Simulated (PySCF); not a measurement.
**ZrIF3 (SMILES [F][Zr]([F])([F])[I]) at 3 levels**

Aim: a comparison of 3 runs (BP86/def2-SVP) of ZrIF3. The setting varied is the integral approximation. 

Program for the calculation: PySCF 2.14.0.

3 further runs of the same task are left out: 2 that didn't finish, 1 set aside as unsound or not needed.

### 1 Starting point

ZrIF3 has 5 atoms, charge 0, and is taken as a singlet. As SMILES, `[F][Zr]([F])([F])[I]`. The coordinates come from a PBE0-D4/def2-TZVP relaxation.

Bond lengths: F1–Zr2 1.885 Å, Zr2–F3 1.885 Å, Zr2–F4 1.884 Å, Zr2–I5 2.713 Å. Angles: F1–Zr2–F3 108.9°, F1–Zr2–F4 108.9°, F1–Zr2–I5 110.0°, F3–Zr2–F4 108.9°, F3–Zr2–I5 110.0°, F4–Zr2–I5 110.0°.

### 2 A single-point energy at BP86/def2-SVP (core potential) (run 1)

The input, calc.py:

```python
from pyscf import gto, dft

system = gto.M(
    atom=[
    ('F', (-0.752500, -0.289700, 1.757800)),
    ('Zr', (0.004500, -0.163200, 0.036600)),
    ('F', (1.743200, -0.888900, 0.079600)),
    ('F', (-1.045000, -1.163800, -1.166900)),
    ('I', (0.099700, 2.431800, -0.748500)),
],
    max_memory=1860,
    charge=0,
    basis='def2-svp',
    ecp={'Zr': 'def2-svp', 'I': 'def2-svp'},
    verbose=3,
)

mf = dft.RKS(system)
mf.xc = 'bp86'
mf.grids.level = 4
mf.conv_tol = 1e-10
mf.kernel()
if not mf.converged:
    mf = mf.newton().run(mf.mo_coeff, mf.mo_occ)

etot = mf.e_tot
print(f'total energy: {etot:.8f} hartree')
```

Launch:

```bash
$ OMP_NUM_THREADS=1 python calc.py
```

The program printed:

```text
converged SCF energy = -644.577275003839
total energy: -644.57727500 hartree
```

It took 20 s on 1 thread of Arm Neoverse V1, shared host; peak memory 0.51 GiB.

### 3 The energy at BP86/def2-SVP (density fitting with def2-universal-jkfit, core potential) (run 2)

The input, calc.py:

```python
from pyscf import gto, dft

mol = gto.M(
    atom='''
F   -0.752500  -0.289700   1.757800
Zr   0.004500  -0.163200   0.036600
F    1.743200  -0.888900   0.079600
F   -1.045000  -1.163800  -1.166900
I    0.099700   2.431800  -0.748500
''',
    ecp={'Zr': 'def2-svp', 'I': 'def2-svp'},
    charge=0,
    spin=0,
    max_memory=1860,
    basis='def2-svp',
    verbose=4,
)

myscf = dft.RKS(mol, xc='bp86')
myscf = myscf.density_fit(auxbasis='def2-universal-jkfit')
myscf.grids.level = 4
myscf.conv_tol = 1e-10
myscf.kernel()
if not myscf.converged:
    myscf = myscf.newton().run(myscf.mo_coeff, myscf.mo_occ)

e_tot = myscf.e_tot
print('Final energy', e_tot)
```

Launch:

```bash
$ OMP_NUM_THREADS=1 python calc.py
```

The program printed:

```text
PySCF version 2.14.0

[... 83 lines left out ...]
converged SCF energy = -644.577360115028
Final energy -644.5773601150275
```

Run time: 23 s. Hardware: 1 thread of Arm Neoverse V1, shared host; peak memory 0.43 GiB.

### 4 The energy at BP86/def2-SVP (density fitting, core potential) (run 3)

The input, mol.xyz:

```xyz
5
F3IZr
F     -0.752500    -0.289700     1.757800
Zr     0.004500    -0.163200     0.036600
F      1.743200    -0.888900     0.079600
F     -1.045000    -1.163800    -1.166900
I      0.099700     2.431800    -0.748500
```

The input, run.py:

```python
from pyscf import gto, dft
from pyscf import df

mol = gto.M(
    atom='mol.xyz',
    ecp={'Zr': 'def2-svp', 'I': 'def2-svp'},
    max_memory=1860,
    basis='def2-svp',
    spin=0,
    verbose=4,
)

ks = dft.RKS(mol)
ks.xc = 'bp86'
ks = ks.density_fit(auxbasis=df.aug_etb(mol, beta=2.0))
ks.conv_tol = 1e-10
ks.grids.level = 4
ks.kernel()
if not ks.converged:
    ks = ks.newton().run(ks.mo_coeff, ks.mo_occ)

etot = ks.e_tot
print('Final energy', etot)
```

Launch:

```bash
$ OMP_NUM_THREADS=1 python run.py
```

The program printed:

```text
PySCF version 2.14.0

[... 100 lines left out ...]
converged SCF energy = -644.577925919962
Final energy -644.5779259199625
```

Wall time 23 s (1 thread of Arm Neoverse V1, shared host); peak memory 0.43 GiB.

### 5 The series

| run | level | integral approximation | energy (Eh) | dipole moment (D) | HOMO energy (eV) | LUMO energy (eV) | wall time |
| --- | --- | --- | --- | --- | --- | --- | --- |
| 1 | BP86/def2-SVP (core potential) | none | -644.577275 | 0.16 | -7.24 | -2.80 | 20 s |
| 2 | BP86/def2-SVP (density fitting with def2-universal-jkfit, core potential) | def2-universal-jkfit | -644.577360 | 0.16 | -7.24 | -2.80 | 23 s |
| 3 | BP86/def2-SVP (density fitting, core potential) | etb | -644.577926 | 0.16 | -7.24 | -2.80 | 23 s |

### 6 Summary of results

| quantity | value |
| --- | --- |
| run 3: total energy | -644.57793 Eh |
| run 3: dipole moment | 0.16 D |
| run 3: HOMO energy | -7.24 eV |
| run 3: LUMO energy | -2.80 eV |
| run 3: HOMO–LUMO gap | 4.44 eV |

Over the runs the total energy spans 0.018 eV. All runs together took 66 s, the longest 23 s.
